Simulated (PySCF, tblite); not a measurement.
# C₃H₁₁BO, a complex of two parts: infrared bands, NMR shifts and interaction energy, part 2 of 3

tblite 0.8.0 and PySCF 2.14.0. Atoms count from 0, parts from 1. The steps go on from the part before.

## 5. Interaction energy: PBE0-D3(BJ)/def2-SVPD

The job: settings as JSON, then the geometry in Å.

```
{"job": {"kind": "inter", "xc": "PBE0", "basis": "def2-SVPD", "disp": "d3bj", "pairs": false}, "charge": 0, "multiplicity": 1, "parts": [{"atoms": "0-12", "charge": 0, "multiplicity": 1}, {"atoms": "13-15", "charge": 0, "multiplicity": 1}]}
C      0.006040    -1.561830    -0.241270
B     -0.052873    -0.001937    -0.024400
C      1.224904     0.769601     0.492321
C     -1.396453     0.788429    -0.280236
H      0.773377    -2.055045     0.350977
H     -0.942474    -2.058987    -0.050137
H      0.248646    -1.763921    -1.285821
H      1.231194     1.832692     0.259380
H      1.254325     0.693128     1.580246
H      2.160042     0.335651     0.142511
H     -1.913168     0.887666     0.675701
H     -2.091104     0.282887    -0.948573
H     -1.247166     1.803668    -0.644283
O      0.736077     0.524683    -2.963204
H     -0.189161     0.489810    -2.711764
H      1.227053     0.718858    -2.161815
```

Level: PBE0-D3(BJ)/def2-SVPD interaction energy, counterpoise and uncorrected, gas phase.

Log:

```text
part 1, own basis, geometry of the cluster
coarse grid: 9928 points
cycle   1  E = -144.2314408458  dE =  4.083e-02  |g| = 4.835e-01  |ddm| = 4.435e+00
cycle   2  E = -144.2223506578  dE =  9.090e-03  |g| = 5.174e-01  |ddm| = 1.163e+00
cycle   3  E = -144.2955172255  dE = -7.317e-02  |g| = 1.579e-02  |ddm| = 5.654e-01
cycle   4  E = -144.2955644662  dE = -4.724e-05  |g| = 1.100e-02  |ddm| = 3.766e-02
cycle   5  E = -144.2956003794  dE = -3.591e-05  |g| = 3.913e-04  |ddm| = 1.684e-02
cycle   6  E = -144.2956004302  dE = -5.077e-08  |g| = 1.206e-04  |ddm| = 1.257e-03
final grid: 93184 points
cycle   7  E = -144.3152774661  dE = -2.578e-05  |g| = 7.639e-03  |ddm| = 7.631e-02
cycle   8  E = -144.3152750218  dE =  2.444e-06  |g| = 8.209e-03  |ddm| = 1.867e-02
cycle   9  E = -144.3152927793  dE = -1.776e-05  |g| = 1.491e-04  |ddm| = 8.907e-03
cycle  10  E = -144.3152927844  dE = -5.087e-09  |g| = 8.155e-05  |ddm| = 3.606e-04
cycle  11  E = -144.3152927864  dE = -1.979e-09  |g| = 4.099e-06  |ddm| = 1.330e-04
cycle  12  E = -144.3152927864  dE = -4.661e-12  |g| = 1.246e-06  |ddm| = 1.032e-05
converged SCF energy = -144.3152927864

part 2, own basis, geometry of the cluster
coarse grid: 2328 points
cycle   1  E = -76.2116124450  dE = -1.655e-02  |g| = 6.006e-01  |ddm| = 1.366e+00
cycle   2  E = -76.1149008115  dE =  9.671e-02  |g| = 9.306e-01  |ddm| = 8.573e-01
cycle   3  E = -76.2808109180  dE = -1.659e-01  |g| = 2.875e-02  |ddm| = 5.149e-01
cycle   4  E = -76.2809733883  dE = -1.625e-04  |g| = 4.262e-03  |ddm| = 1.910e-02
cycle   5  E = -76.2809764587  dE = -3.070e-06  |g| = 5.726e-04  |ddm| = 2.397e-03
final grid: 21952 points
cycle   6  E = -76.2956470541  dE = -7.387e-06  |g| = 3.363e-03  |ddm| = 1.160e-02
cycle   7  E = -76.2956447397  dE =  2.314e-06  |g| = 4.889e-03  |ddm| = 4.666e-03
cycle   8  E = -76.2956491045  dE = -4.365e-06  |g| = 5.715e-05  |ddm| = 2.708e-03
cycle   9  E = -76.2956491054  dE = -8.822e-10  |g| = 4.952e-06  |ddm| = 5.638e-05
converged SCF energy = -76.2956491054

part 1, own basis, relaxed alone
coarse grid: 9928 points
cycle   1  E = -144.2315727343  dE =  4.440e-02  |g| = 4.844e-01  |ddm| = 4.482e+00
cycle   2  E = -144.2225546544  dE =  9.018e-03  |g| = 5.179e-01  |ddm| = 1.185e+00
cycle   3  E = -144.2958532173  dE = -7.330e-02  |g| = 1.575e-02  |ddm| = 5.736e-01
cycle   4  E = -144.2959001328  dE = -4.692e-05  |g| = 1.099e-02  |ddm| = 3.789e-02
cycle   5  E = -144.2959359426  dE = -3.581e-05  |g| = 3.836e-04  |ddm| = 1.696e-02
cycle   6  E = -144.2959359923  dE = -4.966e-08  |g| = 1.080e-04  |ddm| = 1.270e-03
final grid: 93184 points
cycle   7  E = -144.3153092768  dE = -2.566e-05  |g| = 7.643e-03  |ddm| = 7.507e-02
cycle   8  E = -144.3153068563  dE =  2.421e-06  |g| = 8.202e-03  |ddm| = 1.868e-02
cycle   9  E = -144.3153245870  dE = -1.773e-05  |g| = 1.475e-04  |ddm| = 9.015e-03
cycle  10  E = -144.3153245921  dE = -5.070e-09  |g| = 8.001e-05  |ddm| = 3.467e-04
cycle  11  E = -144.3153245940  dE = -1.902e-09  |g| = 4.453e-06  |ddm| = 1.315e-04
cycle  12  E = -144.3153245940  dE = -5.855e-12  |g| = 1.352e-06  |ddm| = 1.244e-05
converged SCF energy = -144.3153245940

part 2, own basis, relaxed alone
coarse grid: 2328 points
cycle   1  E = -76.2117629028  dE = -1.647e-02  |g| = 6.006e-01  |ddm| = 1.366e+00
cycle   2  E = -76.1153451486  dE =  9.642e-02  |g| = 9.298e-01  |ddm| = 8.551e-01
cycle   3  E = -76.2809021250  dE = -1.656e-01  |g| = 2.876e-02  |ddm| = 5.134e-01
cycle   4  E = -76.2810647411  dE = -1.626e-04  |g| = 4.251e-03  |ddm| = 1.907e-02
cycle   5  E = -76.2810677895  dE = -3.048e-06  |g| = 5.690e-04  |ddm| = 2.385e-03
final grid: 21952 points
cycle   6  E = -76.2955829727  dE = -7.664e-06  |g| = 3.565e-03  |ddm| = 1.275e-02
cycle   7  E = -76.2955803694  dE =  2.603e-06  |g| = 5.188e-03  |ddm| = 4.992e-03
cycle   8  E = -76.2955852848  dE = -4.915e-06  |g| = 5.630e-05  |ddm| = 2.866e-03
cycle   9  E = -76.2955852857  dE = -9.203e-10  |g| = 4.695e-06  |ddm| = 5.991e-05
converged SCF energy = -76.2955852857

cluster
final grid: 115136 points
cycle   1  E = -220.6114991604  dE = -3.426e-03  |g| = 4.116e-02  |ddm| = 1.389e+00
cycle   2  E = -220.6113741321  dE =  1.250e-04  |g| = 5.039e-02  |ddm| = 1.185e-01
cycle   3  E = -220.6119156961  dE = -5.416e-04  |g| = 6.475e-03  |ddm| = 5.361e-02
cycle   4  E = -220.6119246703  dE = -8.974e-06  |g| = 9.051e-04  |ddm| = 8.860e-03
cycle   5  E = -220.6119248961  dE = -2.258e-07  |g| = 3.531e-04  |ddm| = 2.881e-03
cycle   6  E = -220.6119249317  dE = -3.557e-08  |g| = 6.651e-05  |ddm| = 7.288e-04
cycle   7  E = -220.6119249329  dE = -1.270e-09  |g| = 1.198e-05  |ddm| = 1.145e-04
cycle   8  E = -220.6119249330  dE = -3.826e-11  |g| = 3.969e-06  |ddm| = 2.377e-05
converged SCF energy = -220.6119249330

part 1 in the basis of the cluster
final grid: 115136 points
cycle   1  E = -144.3158172738  dE = -5.297e-04  |g| = 1.389e-03  |ddm| = 1.073e+00
cycle   2  E = -144.3158180783  dE = -8.045e-07  |g| = 4.093e-04  |ddm| = 4.322e-02
cycle   3  E = -144.3158181008  dE = -2.245e-08  |g| = 3.090e-04  |ddm| = 2.275e-03
cycle   4  E = -144.3158181282  dE = -2.744e-08  |g| = 2.955e-05  |ddm| = 5.081e-04
cycle   5  E = -144.3158181285  dE = -2.505e-10  |g| = 4.500e-06  |ddm| = 5.339e-05
converged SCF energy = -144.3158181285

part 2 in the basis of the cluster
final grid: 115136 points
cycle   1  E = -76.2963531190  dE = -7.052e-04  |g| = 1.702e-03  |ddm| = 6.429e-01
cycle   2  E = -76.2963543812  dE = -1.262e-06  |g| = 1.286e-04  |ddm| = 3.289e-02
cycle   3  E = -76.2963543883  dE = -7.152e-09  |g| = 8.437e-05  |ddm| = 2.308e-03
cycle   4  E = -76.2963543895  dE = -1.163e-09  |g| = 2.679e-05  |ddm| = 7.985e-05
cycle   5  E = -76.2963543896  dE = -1.356e-10  |g| = 3.311e-06  |ddm| = 2.835e-05
converged SCF energy = -76.2963543896

Interaction energy (kcal/mol)
  counterpoise       -1.288
  uncorrected        -2.064
  dispersion part    -1.443
  deformation        -0.017
  binding            -1.305

Decomposition of the uncorrected value (kcal/mol)
  electrostatic      -2.006
  Pauli               3.802
  orbital            -2.417
  dispersion         -1.443

Charge of each part in the cluster: 0.004 -0.004
```

Run time: 34 s. Hardware: 1 thread of Arm Neoverse V1, shared host; peak memory 0.6 GiB.

Contacts at this geometry (a selection, picked against the atoms' radii; other short pairs can be missing):

| atoms | distance (Å) | kind (by distance and angle) | angle (°) |
| --- | --- | --- | --- |
| B1···H15 | 2.59 | inside the van der Waals sum | – |

The decomposition goes in steps from the parts' own densities: electrostatics between them unchanged, then the rise on making their orbitals orthogonal (called Pauli here; it holds the exchange-correlation between the parts too, so it can be small or negative at long range), then orbital relaxation, then the dispersion term. Charges of the parts share the cluster's density out in proportion to the parts' own densities.

The SCF energies in the log hold no dispersion term; the tabulated energies do.

The parts:

| part | SMILES | deformation (kcal/mol) | HOMO alone (eV) | charge in the cluster (e) |
| --- | --- | --- | --- | --- |
| 1 | CB(C)C | 0.02 | -8.52 | 0.004 |
| 2 | O | -0.04 | -9.12 | -0.004 |

A deformation below zero shows that the part was relaxed at another level.

0.06 electrons are displaced on forming the cluster; the change lies nearest to B1 12 %; H6 10 %; 5 H atoms about 7 % each; H12, H15 about 6 % each.

## 6. Interaction energy: TPSS-D3(BJ)/6-31G*

The job, as its differences from that of step 5:

```diff
@@ -1,2 +1,2 @@
-{"job": {"kind": "inter", "xc": "PBE0", "basis": "def2-SVPD", "disp": "d3bj", "pairs": false}, "charge": 0, "multiplicity": 1, "parts": [{"atoms": "0-12", "charge": 0, "multiplicity": 1}, {"atoms": "13-15", "charge": 0, "multiplicity": 1}]}
+{"job": {"kind": "inter", "xc": "TPSS", "basis": "6-31G*", "disp": "d3bj"}, "charge": 0, "multiplicity": 1, "parts": [{"atoms": "0-12", "charge": 0, "multiplicity": 1}, {"atoms": "13-15", "charge": 0, "multiplicity": 1}]}
 C      0.006040    -1.561830    -0.241270
```

Level: TPSS-D3(BJ)/6-31G* interaction energy, counterpoise and uncorrected, gas phase.

Log:

```text
part 1, own basis, geometry of the cluster
coarse grid: 42968 points
cycle   1  E = -144.5073807587  dE = -3.958e-02  |g| = 6.510e-01  |ddm| = 2.943e+00
cycle   2  E = -144.4327514571  dE =  7.463e-02  |g| = 8.183e-01  |ddm| = 1.464e+00
cycle   3  E = -144.6240881431  dE = -1.913e-01  |g| = 1.749e-02  |ddm| = 8.668e-01
cycle   4  E = -144.6241256928  dE = -3.755e-05  |g| = 1.456e-02  |ddm| = 3.862e-02
cycle   5  E = -144.6241910818  dE = -6.539e-05  |g| = 6.576e-04  |ddm| = 1.610e-02
cycle   6  E = -144.6241912040  dE = -1.222e-07  |g| = 1.908e-04  |ddm| = 9.682e-04
final grid: 93184 points
cycle   7  E = -144.6242725643  dE = -3.812e-08  |g| = 2.777e-04  |ddm| = 1.279e-03
cycle   8  E = -144.6242725576  dE =  6.704e-09  |g| = 3.227e-04  |ddm| = 5.523e-04
cycle   9  E = -144.6242725857  dE = -2.808e-08  |g| = 2.256e-05  |ddm| = 2.956e-04
cycle  10  E = -144.6242725858  dE = -1.457e-10  |g| = 4.975e-06  |ddm| = 2.937e-05
converged SCF energy = -144.6242725858

part 2, own basis, geometry of the cluster
coarse grid: 10128 points
cycle   1  E = -76.3042162761  dE =  5.938e-02  |g| = 7.480e-01  |ddm| = 1.238e+00
cycle   2  E = -76.1294598755  dE =  1.748e-01  |g| = 1.196e+00  |ddm| = 1.402e+00
cycle   3  E = -76.4084692020  dE = -2.790e-01  |g| = 2.945e-02  |ddm| = 9.790e-01
cycle   4  E = -76.4086425068  dE = -1.733e-04  |g| = 5.403e-03  |ddm| = 2.523e-02
cycle   5  E = -76.4086480184  dE = -5.512e-06  |g| = 4.533e-04  |ddm| = 3.172e-03
final grid: 21952 points
cycle   6  E = -76.4086777212  dE =  5.557e-08  |g| = 7.348e-04  |ddm| = 7.699e-04
cycle   7  E = -76.4086775605  dE =  1.608e-07  |g| = 1.193e-03  |ddm| = 1.256e-03
cycle   8  E = -76.4086778206  dE = -2.602e-07  |g| = 6.981e-06  |ddm| = 7.723e-04
cycle   9  E = -76.4086778207  dE = -9.862e-12  |g| = 4.197e-07  |ddm| = 4.110e-06
converged SCF energy = -76.4086778207

part 1, own basis, relaxed alone
coarse grid: 42968 points
cycle   1  E = -144.5070421159  dE = -3.661e-02  |g| = 6.519e-01  |ddm| = 2.945e+00
cycle   2  E = -144.4326389508  dE =  7.440e-02  |g| = 8.186e-01  |ddm| = 1.466e+00
cycle   3  E = -144.6240358258  dE = -1.914e-01  |g| = 1.730e-02  |ddm| = 8.677e-01
cycle   4  E = -144.6240719742  dE = -3.615e-05  |g| = 1.448e-02  |ddm| = 3.836e-02
cycle   5  E = -144.6241365813  dE = -6.461e-05  |g| = 6.369e-04  |ddm| = 1.603e-02
cycle   6  E = -144.6241366964  dE = -1.151e-07  |g| = 1.689e-04  |ddm| = 9.184e-04
final grid: 93184 points
cycle   7  E = -144.6242417280  dE = -2.662e-08  |g| = 2.876e-04  |ddm| = 1.194e-03
cycle   8  E = -144.6242417196  dE =  8.341e-09  |g| = 3.406e-04  |ddm| = 5.717e-04
cycle   9  E = -144.6242417508  dE = -3.114e-08  |g| = 2.059e-05  |ddm| = 3.065e-04
cycle  10  E = -144.6242417509  dE = -1.236e-10  |g| = 4.420e-06  |ddm| = 2.718e-05
converged SCF energy = -144.6242417509

part 2, own basis, relaxed alone
coarse grid: 10128 points
cycle   1  E = -76.3040651715  dE =  5.965e-02  |g| = 7.482e-01  |ddm| = 1.238e+00
cycle   2  E = -76.1302006529  dE =  1.739e-01  |g| = 1.195e+00  |ddm| = 1.400e+00
cycle   3  E = -76.4082996902  dE = -2.781e-01  |g| = 2.953e-02  |ddm| = 9.771e-01
cycle   4  E = -76.4084737166  dE = -1.740e-04  |g| = 5.400e-03  |ddm| = 2.521e-02
cycle   5  E = -76.4084792154  dE = -5.499e-06  |g| = 4.461e-04  |ddm| = 3.154e-03
final grid: 21952 points
cycle   6  E = -76.4085178616  dE =  5.044e-08  |g| = 7.097e-04  |ddm| = 7.624e-04
cycle   7  E = -76.4085177126  dE =  1.490e-07  |g| = 1.150e-03  |ddm| = 1.211e-03
cycle   8  E = -76.4085179544  dE = -2.418e-07  |g| = 7.499e-06  |ddm| = 7.442e-04
cycle   9  E = -76.4085179544  dE = -1.133e-11  |g| = 4.058e-07  |ddm| = 4.233e-06
converged SCF energy = -76.4085179544

cluster
final grid: 115136 points
cycle   1  E = -221.0363397837  dE = -7.483e-03  |g| = 5.042e-02  |ddm| = 8.022e-01
cycle   2  E = -221.0357462326  dE =  5.936e-04  |g| = 7.476e-02  |ddm| = 1.242e-01
cycle   3  E = -221.0369468407  dE = -1.201e-03  |g| = 8.423e-03  |ddm| = 7.397e-02
cycle   4  E = -221.0369628372  dE = -1.600e-05  |g| = 1.344e-03  |ddm| = 9.403e-03
cycle   5  E = -221.0369632904  dE = -4.532e-07  |g| = 4.019e-04  |ddm| = 1.832e-03
cycle   6  E = -221.0369633344  dE = -4.400e-08  |g| = 1.108e-04  |ddm| = 5.567e-04
cycle   7  E = -221.0369633379  dE = -3.499e-09  |g| = 1.997e-05  |ddm| = 1.294e-04
cycle   8  E = -221.0369633379  dE = -9.118e-11  |g| = 5.500e-06  |ddm| = 2.109e-05
converged SCF energy = -221.0369633379

part 1 in the basis of the cluster
final grid: 115136 points
cycle   1  E = -144.6245721148  dE = -3.094e-04  |g| = 1.319e-03  |ddm| = 7.649e-02
cycle   2  E = -144.6245721494  dE = -3.465e-08  |g| = 1.453e-03  |ddm| = 4.267e-03
cycle   3  E = -144.6245727686  dE = -6.192e-07  |g| = 1.421e-04  |ddm| = 1.664e-03
cycle   4  E = -144.6245727730  dE = -4.414e-09  |g| = 6.909e-05  |ddm| = 2.226e-04
cycle   5  E = -144.6245727744  dE = -1.413e-09  |g| = 8.259e-06  |ddm| = 7.975e-05
cycle   6  E = -144.6245727744  dE = -1.887e-11  |g| = 3.218e-06  |ddm| = 1.200e-05
converged SCF energy = -144.6245727744

part 2 in the basis of the cluster
final grid: 115136 points
cycle   1  E = -76.4134333949  dE = -4.757e-03  |g| = 2.409e-02  |ddm| = 5.680e-01
cycle   2  E = -76.4132556399  dE =  1.778e-04  |g| = 3.981e-02  |ddm| = 4.879e-02
cycle   3  E = -76.4135495303  dE = -2.939e-04  |g| = 1.162e-03  |ddm| = 2.902e-02
cycle   4  E = -76.4135497890  dE = -2.587e-07  |g| = 1.626e-04  |ddm| = 1.129e-03
cycle   5  E = -76.4135497940  dE = -5.057e-09  |g| = 9.072e-06  |ddm| = 1.243e-04
cycle   6  E = -76.4135497940  dE = -1.725e-11  |g| = 1.445e-06  |ddm| = 9.092e-06
converged SCF energy = -76.4135497940

Interaction energy (kcal/mol)
  counterpoise       -1.286
  uncorrected        -4.539
  dispersion part    -2.014
  deformation        -0.114
  binding            -1.401

Decomposition of the uncorrected value (kcal/mol)
  electrostatic      -0.822
  Pauli               3.383
  orbital            -5.087
  dispersion         -2.014

Charge of each part in the cluster: 0.001 -0.001
```

It took 25 s on 1 thread of Arm Neoverse V1, shared host; peak memory 0.45 GiB.

In short: -1.29 kcal/mol with counterpoise, basis-set superposition error 3.25.

## 7. NMR shieldings: PBE/6-31G

The job, as its differences from that of step 6:

```diff
@@ -1,2 +1,2 @@
-{"job": {"kind": "inter", "xc": "TPSS", "basis": "6-31G*", "disp": "d3bj"}, "charge": 0, "multiplicity": 1, "parts": [{"atoms": "0-12", "charge": 0, "multiplicity": 1}, {"atoms": "13-15", "charge": 0, "multiplicity": 1}]}
+{"job": {"kind": "nmr", "xc": "PBE", "basis": "6-31G", "pop": false, "scf": {"guess": "1e", "max_cycle": 63}}, "charge": 0, "multiplicity": 1, "parts": [{"atoms": "0-12", "charge": 0, "multiplicity": 1}, {"atoms": "13-15", "charge": 0, "multiplicity": 1}]}
 C      0.006040    -1.561830    -0.241270
```

Level: GIAO PBE/6-31G NMR shielding, non-relativistic, gas phase.

Log:

```text
final grid: 115136 points
cycle   1  E = -192.5867631572  dE = -3.570e+00  |g| = 5.989e+00  |ddm| = 7.471e+01
cycle   2  E = -191.2624761616  dE =  1.324e+00  |g| = 6.727e+00  |ddm| = 7.478e+01
cycle   3  E = -217.2021708546  dE = -2.594e+01  |g| = 3.484e+00  |ddm| = 9.315e+00
cycle   4  E = -215.6078431569  dE =  1.594e+00  |g| = 2.977e+00  |ddm| = 7.150e+00
cycle   5  E = -220.4025205078  dE = -4.795e+00  |g| = 9.498e-01  |ddm| = 6.550e+00
cycle   6  E = -220.5103228667  dE = -1.078e-01  |g| = 6.076e-01  |ddm| = 1.814e+00
cycle   7  E = -220.6053106274  dE = -9.499e-02  |g| = 4.014e-01  |ddm| = 8.179e-01
cycle   8  E = -220.6372491439  dE = -3.194e-02  |g| = 2.110e-01  |ddm| = 4.236e-01
cycle   9  E = -220.6484102767  dE = -1.116e-02  |g| = 9.052e-02  |ddm| = 2.473e-01
cycle  10  E = -220.6501151259  dE = -1.705e-03  |g| = 2.636e-02  |ddm| = 1.293e-01
cycle  11  E = -220.6503050757  dE = -1.899e-04  |g| = 4.440e-03  |ddm| = 3.679e-02
cycle  12  E = -220.6503120140  dE = -6.938e-06  |g| = 8.777e-04  |ddm| = 8.565e-03
cycle  13  E = -220.6503122280  dE = -2.141e-07  |g| = 3.989e-04  |ddm| = 1.494e-03
cycle  14  E = -220.6503122688  dE = -4.072e-08  |g| = 9.992e-05  |ddm| = 5.174e-04
cycle  15  E = -220.6503122715  dE = -2.774e-09  |g| = 2.349e-05  |ddm| = 1.323e-04
cycle  16  E = -220.6503122717  dE = -1.412e-10  |g| = 4.686e-06  |ddm| = 2.837e-05
converged SCF energy = -220.6503122717

GIAO shielding tensors (ppm)
atom      isotropic    diamagn.    paramagn.     s11        s22        s33       span
  0 C      179.774     250.359     -70.585    161.081    182.128    196.113     35.032
  1 B       30.892     188.729    -157.838    -23.397    -18.120    134.192    157.590
  2 C      179.983     250.466     -70.483    162.970    182.336    194.643     31.673
  3 C      179.335     250.340     -71.005    162.547    181.858    193.599     31.052
  4 H       31.536      31.346       0.190     27.969     30.526     36.112      8.143
  5 H       31.573      31.258       0.315     28.005     30.454     36.258      8.253
  6 H       31.622      30.725       0.896     28.536     29.850     36.479      7.943
  7 H       31.671      31.510       0.162     28.800     30.425     35.789      6.989
  8 H       31.872      30.516       1.356     28.406     29.788     37.422      9.016
  9 H       31.528      31.276       0.252     28.904     30.210     35.472      6.568
 10 H       31.868      30.479       1.389     28.384     29.843     37.377      8.994
 11 H       31.606      31.481       0.125     28.940     30.314     35.563      6.624
 12 H       31.684      31.501       0.183     29.078     30.228     35.744      6.666
 13 O      294.816     393.569     -98.754    272.284    296.527    315.636     43.352
 14 H       33.182      31.708       1.474     25.733     31.595     42.219     16.485
 15 H       33.380      31.767       1.614     25.546     31.015     43.580     18.035

== part 1 alone, relaxed ==
final grid: 93184 points
cycle   1  E = -128.8653207941  dE = -9.321e+00  |g| = 4.515e+00  |ddm| = 6.246e+01
cycle   2  E = -126.7288569481  dE =  2.136e+00  |g| = 5.690e+00  |ddm| = 6.176e+01
cycle   3  E = -142.5335490676  dE = -1.580e+01  |g| = 2.592e+00  |ddm| = 8.108e+00
cycle   4  E = -143.1051803663  dE = -5.716e-01  |g| = 2.003e+00  |ddm| = 2.828e+00
cycle   5  E = -144.1764338501  dE = -1.071e+00  |g| = 6.959e-01  |ddm| = 1.538e+00
cycle   6  E = -144.3177608295  dE = -1.413e-01  |g| = 2.740e-01  |ddm| = 9.469e-01
cycle   7  E = -144.3380249316  dE = -2.026e-02  |g| = 1.515e-01  |ddm| = 5.314e-01
cycle   8  E = -144.3442323080  dE = -6.207e-03  |g| = 3.139e-02  |ddm| = 1.794e-01
cycle   9  E = -144.3445851146  dE = -3.528e-04  |g| = 4.104e-03  |ddm| = 5.379e-02
cycle  10  E = -144.3445913087  dE = -6.194e-06  |g| = 6.542e-04  |ddm| = 7.671e-03
cycle  11  E = -144.3445914719  dE = -1.632e-07  |g| = 1.573e-04  |ddm| = 1.299e-03
cycle  12  E = -144.3445914784  dE = -6.512e-09  |g| = 8.845e-05  |ddm| = 3.343e-04
cycle  13  E = -144.3445914805  dE = -2.036e-09  |g| = 1.744e-05  |ddm| = 1.048e-04
cycle  14  E = -144.3445914806  dE = -9.493e-11  |g| = 1.584e-06  |ddm| = 2.604e-05
converged SCF energy = -144.3445914806

GIAO shielding tensors (ppm)
atom      isotropic    diamagn.    paramagn.     s11        s22        s33       span
  0 C      179.848     249.292     -69.444    163.346    182.129    194.069     30.723
  1 B       30.199     186.578    -156.379    -21.598    -20.055    132.251    153.849
  2 C      180.437     249.237     -68.800    163.287    183.889    194.134     30.847
  3 C      179.657     249.157     -69.500    163.296    181.765    193.912     30.616
  4 H       31.611      30.841       0.771     28.111     30.721     36.002      7.891
  5 H       31.564      30.638       0.927     28.070     30.500     36.124      8.054
  6 H       32.022      30.076       1.947     28.637     30.312     37.118      8.481
  7 H       31.652      30.878       0.774     28.135     30.678     36.143      8.008
  8 H       32.015      30.189       1.826     28.628     30.312     37.105      8.476
  9 H       31.570      30.483       1.087     28.034     30.543     36.135      8.101
 10 H       31.904      30.099       1.805     28.633     30.246     36.833      8.201
 11 H       31.585      30.819       0.765     28.102     30.712     35.940      7.838
 12 H       31.599      30.497       1.102     27.968     30.424     36.405      8.437

== part 2 alone, relaxed ==
final grid: 21952 points
cycle   1  E = -68.7220063343  dE =  1.136e+00  |g| = 3.985e+00  |ddm| = 1.876e+01
cycle   2  E = -72.0981068266  dE = -3.376e+00  |g| = 3.640e+00  |ddm| = 1.862e+01
cycle   3  E = -76.1754767567  dE = -4.077e+00  |g| = 6.848e-01  |ddm| = 2.881e+00
cycle   4  E = -76.2971421040  dE = -1.217e-01  |g| = 7.150e-02  |ddm| = 8.260e-01
cycle   5  E = -76.2985418497  dE = -1.400e-03  |g| = 2.170e-02  |ddm| = 8.224e-02
cycle   6  E = -76.2986532324  dE = -1.114e-04  |g| = 5.438e-03  |ddm| = 3.179e-02
cycle   7  E = -76.2986583603  dE = -5.128e-06  |g| = 1.364e-03  |ddm| = 3.076e-03
cycle   8  E = -76.2986586891  dE = -3.288e-07  |g| = 1.961e-05  |ddm| = 8.424e-04
cycle   9  E = -76.2986586891  dE = -6.651e-11  |g| = 2.648e-06  |ddm| = 1.249e-05
converged SCF energy = -76.2986586891

GIAO shielding tensors (ppm)
atom      isotropic    diamagn.    paramagn.     s11        s22        s33       span
  0 O      316.794     386.698     -69.904    293.069    316.525    340.789     47.719
  1 H       32.971      29.948       3.023     26.552     28.417     43.943     17.391
  2 H       32.970      29.947       3.023     26.552     28.417     43.942     17.391
```

Run time: 15 s. Hardware: 1 thread of Arm Neoverse V1, shared host; peak memory 0.43 GiB.

Despite a poor start guess, the SCF converged in each of its 3 runs, the longest in 16 cycles.

In short: σ C3 179.3, C0 179.8, C2 180.0, B1 30.9, H9 31.53, H4 31.54 ppm.

(Part 2 of 3 ends here.)
